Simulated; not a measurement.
**C3H5Br: rigid scan of one bond length in Python**

A script is to give a rigid scan of one bond length; the system is C3H5Br. SMILES: C=C(C)Br.

Program: the Python package of the program. Level of theory: PBE0/def2-SVP. These are calculated values, not measurements.

### Step 1. The structure

Bond lengths: C1–C2 1.293 Å, C2–C3 1.476 Å, C2–Br4 1.852 Å, C1–H5 1.142 Å, C1–H6 1.102 Å, C3–H7 1.059 Å, C3–H8 1.148 Å, C3–H9 1.155 Å. Angles: C1–C2–C3 122.8°, C1–C2–Br4 122.6°, C3–C2–Br4 114.5°, C2–C1–H5 121.1°, C2–C1–H6 125.9°, H5–C1–H6 112.7°, C2–C3–H7 114.2°, C2–C3–H8 110.0°, C2–C3–H9 112.8°, H7–C3–H8 108.8°, H7–C3–H9 106.8°, H8–C3–H9 103.7°.

Input file c3h5br.xyz:

```xyz
9

C    -0.23190    1.23970   -0.47140
C    -0.14200   -0.04980   -0.47040
C     0.25810   -0.82300    0.72120
Br   -0.39770   -1.06870   -1.99620
H    -0.59200    1.80590   -1.39580
H    -0.08660    1.89830    0.39980
H    -0.45370   -1.54310    1.03050
H     1.25840   -1.35180    0.52800
H     0.47590   -0.15370    1.63730
```

### Step 2. The script

Contents of scan_c3h5br.py:

```python
# -*- coding: utf-8 -*-
"""Potential curve of C3H5Br along one bond."""

import dft as az
import matplotlib.pyplot as plt
import numpy as np

c3h5br = az.Crystal.molecule_from_extxyz("c3h5br.xyz")

symbols = [site.symbol for site in c3h5br.cartesian_sites]
start = np.array([site.position_ang for site in c3h5br.cartesian_sites])
axis = (start[8] - start[2]) / np.linalg.norm(start[8] - start[2])
moving = [8]
lengths, energies = [0.98, 1.06, 1.16, 1.27, 1.44, 1.73, 2.08, 2.54], []
for length in lengths:
    xyz = start.copy()
    xyz[moving] += (length - np.linalg.norm(start[8] - start[2])) * axis
    point = az.Crystal.molecule()
    for symbol, place in zip(symbols, xyz):
        point = point.atom(symbol, place.tolist())
    base = point.calculation().basis(gaussian="def2-SVP").functional("pbe0")
    rep = base.run(threads=1, pin="off").report
    energies.append(rep["free_energy_ev"])
    print(f"r = {length:6.3f} A  E = {energies[-1]:.5f} eV  <S^2> = {abs(rep['mean_field']['state']['spin_squared']):.3f}")

print("energy above the lowest point (eV):", [round(e - min(energies), 3) for e in energies])
plt.figure(figsize=(4.5, 3))
plt.plot(lengths, np.array(energies) - min(energies), "o-")
plt.xlabel("bond length (A)")
plt.ylabel("E - E(min) (eV)")
plt.tight_layout()
plt.savefig("scan.png", dpi=100)
```

### Step 3. The input behind the calls

The package turns the script's settings into the engine's input (first run):

```yaml
crystal:
  periodic: [false, false, false]
  atoms:
    - { symbol: C, position_ang: [-0.2319, 1.2397, -0.4714] }
    - { symbol: C, position_ang: [-0.142, -0.0498, -0.4704] }
    - { symbol: C, position_ang: [0.2581, -0.823, 0.7212] }
    - { symbol: Br, position_ang: [-0.3977, -1.0687, -1.9962] }
    - { symbol: H, position_ang: [-0.592, 1.8059, -1.3958] }
    - { symbol: H, position_ang: [-0.0866, 1.8983, 0.3998] }
    - { symbol: H, position_ang: [-0.4537, -1.5431, 1.0305] }
    - { symbol: H, position_ang: [1.2584, -1.3518, 0.528] }
    - { symbol: H, position_ang: [0.4428575183758795, -0.25523963705704233, 1.4983182855102994] }
basis:
  gaussian:
    orbitals: def2-SVP
hamiltonian:
  xc: pbe0
```

### Step 4. Launch

Launch:

```bash
$ python scan_c3h5br.py
```

The log of the run:

```text
r =  0.980 A  E = -73214.98949 eV  <S^2> = 0.000
r =  1.060 A  E = -73215.27098 eV  <S^2> = 0.000
r =  1.160 A  E = -73215.24907 eV  <S^2> = 0.000
r =  1.270 A  E = -73214.94930 eV  <S^2> = 0.000
r =  1.440 A  E = -73214.22856 eV  <S^2> = 0.000
r =  1.730 A  E = -73212.86036 eV  <S^2> = 0.000
r =  2.080 A  E = -73211.43665 eV  <S^2> = 0.000
r =  2.540 A  E = -73210.08571 eV  <S^2> = 0.000
energy above the lowest point (eV): [0.281, 0.0, 0.022, 0.322, 1.042, 2.411, 3.834, 5.185]
```

Wall time 29 s (1 thread of Arm Neoverse V1, shared host); peak memory 0.3 GiB.

### Step 5. Inputs of later runs

The engine's inputs for some of the other runs:

Run 3, against run 1:

```diff
@@ -12 +12 @@
-    - { symbol: H, position_ang: [0.4428575183758795, -0.25523963705704233, 1.4983182855102994] }
+    - { symbol: H, position_ang: [0.4767925727714492, -0.15095712141445836, 1.6410542971346402] }
```

Run 5, against run 1:

```diff
@@ -12 +12 @@
-    - { symbol: H, position_ang: [0.4428575183758795, -0.25523963705704233, 1.4983182855102994] }
+    - { symbol: H, position_ang: [0.5295804351645577, 0.011260125140672428, 1.8630880929947258] }
```

Run 6, against run 1:

```diff
@@ -12 +12 @@
-    - { symbol: H, position_ang: [0.4428575183758795, -0.25523963705704233, 1.4983182855102994] }
+    - { symbol: H, position_ang: [0.58425357835742, 0.17927084478705785, 2.093051667278386] }
```

### Step 6. The engine's runs

From the records of these 8 runs:

```csv
run,distance (Å),energy from run 2 (eV),SCF cycles,CPU time (s)
1,0.98,0.2815,17,3.5
2,1.06,0.0000,17,3.3
3,1.16,0.0219,17,3.4
4,1.27,0.3217,17,3.3
5,1.44,1.0424,17,3.3
6,1.73,2.4106,17,3.4
7,2.08,3.8343,17,3.6
8,2.54,5.1853,19,3.6
```

### Step 7. Summary of results

```
                  quantity     value
             runs compared         8
           range of energy  5.185 eV
lowest point, distance (Å)      1.06
```

What this shows: The curve has its lowest point inside the range, at 1.06. The ends stand 0.281 and 5.19 eV above it. The distance scanned is the script's pair 2, 8. What to keep in mind:
- The rest of the molecule is held rigid at a force-field or estimated start geometry, and the basis set is modest; single-reference methods fail as a bond breaks.
- The orbitals are restricted, so S² is zero by construction.
- Toward dissociation an unrestricted state can lie under the restricted one, by tenths of an eV for polar bonds under a functional and by 1 to 2 eV or more for others.
